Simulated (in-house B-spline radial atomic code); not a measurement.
# Ts⁹⁺: excited configurations

Aim: the energies of several excited configurations of Ts⁹⁺ above a reference configuration, each from its own self-consistent run.

Program: in-house B-spline radial atomic code version 1. Level of theory: non-relativistic PBEsol, spin-polarised, spherical fractional occupations, point nucleus, basis-set limit. These are calculated values, not measurements, unless marked.

### 1 The atom as given

- element: tennessine (Z = 117)
- charge: +9
- electrons: 108
- configuration: [Rn] 5f14 6d6 7s2
- Hamiltonian: non-relativistic
- nucleus: point

The outer shells:

[Rn] 5f14 6d6 7s2
```
[Rn] core
5f [↑↓][↑↓][↑↓][↑↓][↑↓][↑↓][↑↓]
6d [↑↓][↑ ][↑ ][↑ ][↑ ]
7s [↑↓]
```

Where spins are not typed, each open shell is filled with up spins first.

The configuration is taken from the isoelectronic series, and need not be the lowest at this charge.

### 2 The base configuration

Settings of the run:

```ini
Z = 117
electrons = 108.0
configuration = [Rn] 5f14 6d6 7s2
hamiltonian = nr
method = pbesol
spin_polarised = True
```

Main fields of the result record, rounded:

```text
{
  "status": "converged",
  "scf [iteration, energy, orbital gradient]": [
    [1, -45320.2954181, 1.55],
    [2, -45347.753171, 1.3],
    [3, -45375.9863207, 0.226],
    [4, -45376.8143259, 0.0584],
    [5, -45376.844291, 0.0204],
    [6, -45376.8508719, 0.00662],
    [7, -45376.8515319, 0.000228],
    [8, -45376.8515324, 1.58e-05],
    [9, -45376.8515324, 5.69e-07]
  ],
  "energy [hartree]": {"total": -45376.8515324, "kinetic": 45369.5485908, "nuclear": -106901.73459, "coulomb": 16786.3271296, "xc": -630.992662641},
  "orbitals [hartree, bohr; first row names the columns]": [
    ["name", "occ", "eps", "<r>", "<r^2>", "<1/r>", "r_max", "density_at_nucleus", "spin_orbit_zeta"],
    ["1s up", 1.0, -6085.0818, 0.012906, 0.0002224, 116.41, 0.0085763, 504800.0, "-"],
    ["1s down", 1.0, -6085.0813, 0.012906, 0.0002224, 116.41, 0.0085763, 504800.0, "-"],
    ["2s up", 1.0, -1112.9337, 0.053553, 0.0033561, 27.881, 0.046111, 57847.0, "-"],
    ["2s down", 1.0, -1112.9198, 0.053553, 0.0033561, 27.881, 0.046111, 57847.0, "-"],
    ["2p up", 3.0, -1085.2659, 0.045036, 0.002449, 27.942, 0.035582, "-", 181.92],
    ["2p down", 3.0, -1085.2546, 0.045036, 0.002449, 27.942, 0.035581, "-", 181.93],
    ["3s up", 1.0, -308.45113, 0.13097, 0.019515, 11.211, 0.12285, 13980.0, "-"],
    ["3s down", 1.0, -308.44448, 0.13097, 0.019515, 11.211, 0.12285, 13980.0, "-"],
    ["3p up", 3.0, -294.17616, 0.1235, 0.017602, 11.192, 0.11454, "-", 43.174],
    ["3p down", 3.0, -294.17001, 0.1235, 0.017602, 11.192, 0.11454, "-", 43.174],
    ["3d up", 5.0, -267.45551, 0.10605, 0.01304, 11.173, 0.088409, "-", 7.516],
    ["3d down", 5.0, -267.4465, 0.10605, 0.01304, 11.173, 0.088411, "-", 7.5159],
    ["4s up", 1.0, -93.176882, 0.26846, 0.080933, 5.3192, 0.25999, 4140.2, "-"],
    ["4s down", 1.0, -93.16818, 0.26845, 0.080925, 5.3194, 0.25999, 4140.3, "-"],
    ["4p up", 3.0, -86.045224, 0.26499, 0.079402, 5.2579, 0.25523, "-", 12.464],
    ["4p down", 3.0, -86.035979, 0.26498, 0.079394, 5.258, 0.25523, "-", 12.464],
    ["4d up", 5.0, -72.608631, 0.25549, 0.074697, 5.1414, 0.24104, "-", 2.0417],
    ["4d down", 5.0, -72.597668, 0.25548, 0.074691, 5.1415, 0.24105, "-", 2.0417],
    ["5s up", 1.0, -27.788996, 0.51725, 0.29827, 2.6698, 0.50294, 1263.5, "-"],
    ["5s down", 1.0, -27.771173, 0.51721, 0.29819, 2.6695, 0.50301, 1262.9, "-"],
    ["5p up", 3.0, -24.580385, 0.52699, 0.3108, 2.5927, 0.50886, "-", 3.6602],
    ["5p down", 3.0, -24.562107, 0.5269, 0.31064, 2.5926, 0.50894, "-", 3.6589],
    ["4f up", 7.0, -53.622584, 0.23356, 0.062491, 4.9759, 0.19617, "-", 0.49996],
    ["4f down", 7.0, -53.612217, 0.23355, 0.062484, 4.976, 0.19617, "-", 0.49999],
    ["5d up", 5.0, -18.699853, 0.54911, 0.34029, 2.4307, 0.52038, "-", 0.54498],
    ["5d down", 5.0, -18.679538, 0.54881, 0.33983, 2.4314, 0.52047, "-", 0.54515],
    ["6s up", 1.0, -8.9567074, 1.0178, 1.1465, 1.2953, 0.97611, 328.04, "-"],
    ["6s down", 1.0, -8.844891, 1.0152, 1.1414, 1.3009, 0.97299, 332.08, "-"],
    ["6p up", 3.0, -7.7560903, 1.0724, 1.2754, 1.2214, 1.0198, "-", 0.88891],
    ["6p down", 3.0, -7.638621, 1.0705, 1.2721, 1.2258, 1.0165, "-", 0.89858],
    ["5f up", 7.0, -11.008002, 0.59993, 0.41309, 2.1409, 0.54019, "-", 0.10664],
    ["5f down", 7.0, -10.980984, 0.59861, 0.41102, 2.1444, 0.54017, "-", 0.10699],
    ["6d up", 5.0, -5.7059095, 1.213, 1.6391, 1.0658, 1.1309, "-", 0.11216],
    ["6d down", 1.0, -5.5842849, 1.2155, 1.6483, 1.0652, 1.1283, "-", 0.11233],
    ["7s up", 1.0, -3.9428282, 1.9099, 4.0209, 0.67721, 1.8707, 97.261, "-"],
    ["7s down", 1.0, -3.8920704, 1.9287, 4.0963, 0.66808, 1.8847, 93.823, "-"]
  ],
  "sum_r [bohr^k]": {"-1": 913.69, "1": 48.07433, "2": 42.0786},
  "density_at_nucleus [bohr^-3]": 1164913.0,
  "spin_density_at_nucleus [bohr^-3]": -0.953021,
  "mass_velocity [hartree]": -16435.46,
  "darwin [hartree]": 11400.66
}
```

Wall time 0.23 s (1 thread, shared host).

### 3 Configuration [Rn] 5f13 6d6 7s2 7d1

Settings of the run:

```ini
Z = 117
electrons = 108.0
configuration = [Rn] 5f13 6d6 7s2 7d1
hamiltonian = nr
method = pbesol
spin_polarised = True
```

From the record:

```text
{
  "status": "converged",
  "iterations": 9,
  "energy [hartree]": {"total": -45368.3930118, "kinetic": 45361.1242372, "nuclear": -106811.826958, "coulomb": 16711.9806717, "xc": -629.670962317},
  "orbitals [hartree, bohr; first row names the columns]": [
    ["name", "occ", "eps", "<r>"],
    ["1s up", 1.0, -6085.857, 0.012906],
    ["1s down", 1.0, -6085.8564, 0.012906],
    ["2s up", 1.0, -1113.7429, 0.053553],
    ["2s down", 1.0, -1113.7247, 0.053553],
    ["2p up", 3.0, -1086.0673, 0.045036],
    ["2p down", 3.0, -1086.053, 0.045036],
    ["3s up", 1.0, -309.285, 0.13097],
    ["3s down", 1.0, -309.26074, 0.13096],
    ["3p up", 3.0, -295.01018, 0.1235],
    ["3p down", 3.0, -294.98749, 0.1235],
    ["3d up", 5.0, -268.28947, 0.10605],
    ["3d down", 5.0, -268.26696, 0.10605],
    ["4s up", 1.0, -93.964143, 0.26843],
    ["4s down", 1.0, -93.945769, 0.26839],
    ["4p up", 3.0, -86.833176, 0.26495],
    ["4p down", 3.0, -86.814109, 0.26492],
    ["4d up", 5.0, -73.39939, 0.25543],
    ["4d down", 5.0, -73.377861, 0.2554],
    ["5s up", 1.0, -28.491601, 0.51604],
    ["5s down", 1.0, -28.433639, 0.516],
    ["5p up", 3.0, -25.276644, 0.52551],
    ["5p down", 3.0, -25.218256, 0.52543],
    ["4f up", 7.0, -54.426039, 0.23347],
    ["4f down", 7.0, -54.401413, 0.23345],
    ["5d up", 5.0, -19.381927, 0.54679],
    ["5d down", 5.0, -19.321673, 0.54655],
    ["6s up", 1.0, -9.3545592, 1.0047],
    ["6s down", 1.0, -9.223236, 1.0031],
    ["6p up", 3.0, -8.129092, 1.0562],
    ["6p down", 3.0, -7.9941846, 1.0552],
    ["5f up", 7.0, -11.659449, 0.59434],
    ["5f down", 6.0, -11.593815, 0.59336],
    ["6d up", 5.0, -6.0237832, 1.1872],
    ["6d down", 1.0, -5.8873112, 1.1893],
    ["7s up", 1.0, -4.1125106, 1.8786],
    ["7s down", 1.0, -4.0272694, 1.888],
    ["7d up", 1.0, -2.8958929, 2.3014]
  ],
  "sum_r [bohr^k]": {"-1": 912.9216, "1": 49.32259, "2": 46.37499},
  "energy_minus_base [hartree]": 8.45852058
}
```

It took 0.11 s on 1 thread, shared host.

energy_minus_base is the energy less that of the reference run.

### 4 Run with [Rn] 5f14 6d5 7s2 8f1

Settings of the run:

```ini
Z = 117
electrons = 108.0
configuration = [Rn] 5f14 6d5 7s2 8f1
hamiltonian = nr
method = pbesol
spin_polarised = True
```

From the record:

```text
{
  "status": "converged",
  "iterations": 10,
  "energy [hartree]": {"total": -45372.4477227, "kinetic": 45365.1920287, "nuclear": -106840.933441, "coulomb": 16733.6409009, "xc": -630.34721137},
  "orbitals [hartree, bohr; first row names the columns]": [
    ["name", "occ", "eps", "<r>"],
    ["1s up", 1.0, -6085.6042, 0.012906],
    ["1s down", 1.0, -6085.6036, 0.012906],
    ["2s up", 1.0, -1113.4574, 0.053553],
    ["2s down", 1.0, -1113.4393, 0.053553],
    ["2p up", 3.0, -1085.7904, 0.045036],
    ["2p down", 3.0, -1085.7757, 0.045035],
    ["3s up", 1.0, -308.9637, 0.13097],
    ["3s down", 1.0, -308.95467, 0.13097],
    ["3p up", 3.0, -294.6892, 0.1235],
    ["3p down", 3.0, -294.68085, 0.1235],
    ["3d up", 5.0, -267.97086, 0.10605],
    ["3d down", 5.0, -267.95889, 0.10605],
    ["4s up", 1.0, -93.682719, 0.26846],
    ["4s down", 1.0, -93.671214, 0.26844],
    ["4p up", 3.0, -86.551344, 0.26498],
    ["4p down", 3.0, -86.539142, 0.26497],
    ["4d up", 5.0, -73.115618, 0.25548],
    ["4d down", 5.0, -73.101195, 0.25547],
    ["5s up", 1.0, -28.28327, 0.51713],
    ["5s down", 1.0, -28.259716, 0.51709],
    ["5p up", 3.0, -25.07417, 0.52686],
    ["5p down", 3.0, -25.049997, 0.52673],
    ["4f up", 7.0, -54.129968, 0.23355],
    ["4f down", 7.0, -54.116232, 0.23353],
    ["5d up", 5.0, -19.19257, 0.5489],
    ["5d down", 5.0, -19.165649, 0.54849],
    ["6s up", 1.0, -9.4081642, 1.0128],
    ["6s down", 1.0, -9.2576932, 1.0092],
    ["6p up", 3.0, -8.1978549, 1.0652],
    ["6p down", 3.0, -8.0396296, 1.0625],
    ["5f up", 7.0, -11.497581, 0.59929],
    ["5f down", 7.0, -11.461648, 0.59754],
    ["6d up", 5.0, -6.1204149, 1.1976],
    ["7s up", 1.0, -4.2180817, 1.8682],
    ["7s down", 1.0, -4.1443093, 1.8894],
    ["8f up", 1.0, -1.4222306, 4.5626]
  ],
  "sum_r [bohr^k]": {"-1": 913.1704, "1": 51.19094, "2": 62.94632},
  "energy_minus_base [hartree]": 4.40380972
}
```

It took 0.12 s on 1 thread, shared host.

(Part 1 of 2 ends here.)
